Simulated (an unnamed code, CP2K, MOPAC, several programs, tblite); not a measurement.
Energy against volume for an ordered 4-atom cell of BeSnP2 on the zincblende lattice (R3m), at fixed shape and fractional coordinates, computed by several methods (PBE and r2SCAN, where shown, with plane waves in the unnamed code); the cell shown is that of r2SCAN. With free coordinates or axes held, a curve is too stiff, and on another method's shape its minimum isn't the method's own volume. The symmetry is R3m (No. 160, trigonal); conventional cell a = 3.838 Å, c = 18.903 Å, 20.09 Å³ an atom. Be is surrounded by 4 P at 2.24–2.25 Å; Sn is surrounded by 4 P at 2.46–2.51 Å; P is surrounded by 3 Be at 2.25 Å and 1 Sn at 2.46 Å; P is surrounded by 1 Be at 2.24 Å and 3 Sn at 2.51 Å. The cell comes from a prototype generator: it can be a known phase or a hypothetical one. Spin polarisation is off. Energies count from each curve's lowest point; fits are third-order Birch-Murnaghan.

```cif
data_structure
_symmetry_space_group_name_H-M 'R3m:H'
_symmetry_Int_Tables_number 160
_cell_length_a 3.8377
_cell_length_b 3.8377
_cell_length_c 18.9025
_cell_angle_alpha 90.000
_cell_angle_beta 90.000
_cell_angle_gamma 120.000
_cell_volume 241.10
loop_
_atom_site_label
_atom_site_type_symbol
_atom_site_symmetry_multiplicity
_atom_site_Wyckoff_symbol
_atom_site_fract_x
_atom_site_fract_y
_atom_site_fract_z
_atom_site_occupancy
Be1 Be 3 a 0.66667 0.33333 0.32644 1
Sn1 Sn 3 a 0.33333 0.66667 0.17429 1
P1 P 3 a 0.33333 0.66667 0.30440 1
P2 P 3 a 0.00000 0.00000 0.11155 1
```

PBE/DZVP (CP2K), on the shape of the cell shown:
```csv
V (Å³/atom),E (meV/atom)
17.681,144.55
18.886,46.59
20.091,0.00
21.297,41.74
22.502,65.00
```
The points scatter about a smooth fit, a numerical artefact, so no fit is quoted.

r2SCAN, on the shape of its own relaxed cell:
```
V (Å³/atom)  E (meV/atom)
     18.886         20.97
     19.489          4.99
     20.091          0.00
     20.694          4.41
     21.297         16.84
```
V₀ = 20.09 Å³ an atom and B₀ = 83 GPa.

PBE/SZV (CP2K), on the shape of the cell shown:
```tsv
V (Å³/atom)	E (meV/atom)
17.681	410.98
18.886	217.63
20.091	86.76
21.297	45.39
22.502	0.00
```
The lowest point is an end point, so the minimum isn't bracketed.

PM7 (MOPAC), on the shape of the cell shown, as a cluster of 108 atoms at the zone centre:
```tsv
V (Å³/atom)	E (meV/atom)
17.681	63.40
18.886	0.00
20.091	5.56
21.297	55.27
22.502	133.01
```
V₀ = 19.35 Å³ an atom and B₀ = 122 GPa.

GFN1-xTB (tblite), on the shape of the cell shown, as a cluster of 108 atoms at the zone centre:
```csv
V (Å³/atom),E (meV/atom)
17.681,40.78
18.886,0.00
20.091,4.35
21.297,40.71
22.502,98.60
```
V₀ = 19.33 Å³ an atom and B₀ = 84 GPa.

Wall times, where recorded: r2SCAN single point in the unnamed code (5 runs, 4 atoms), 7.3 to 8.2 s each on 2 threads. They ran on Arm Neoverse V1. Each time covers all that its run computed. The hosts were shared, and the unnamed code was a development build.
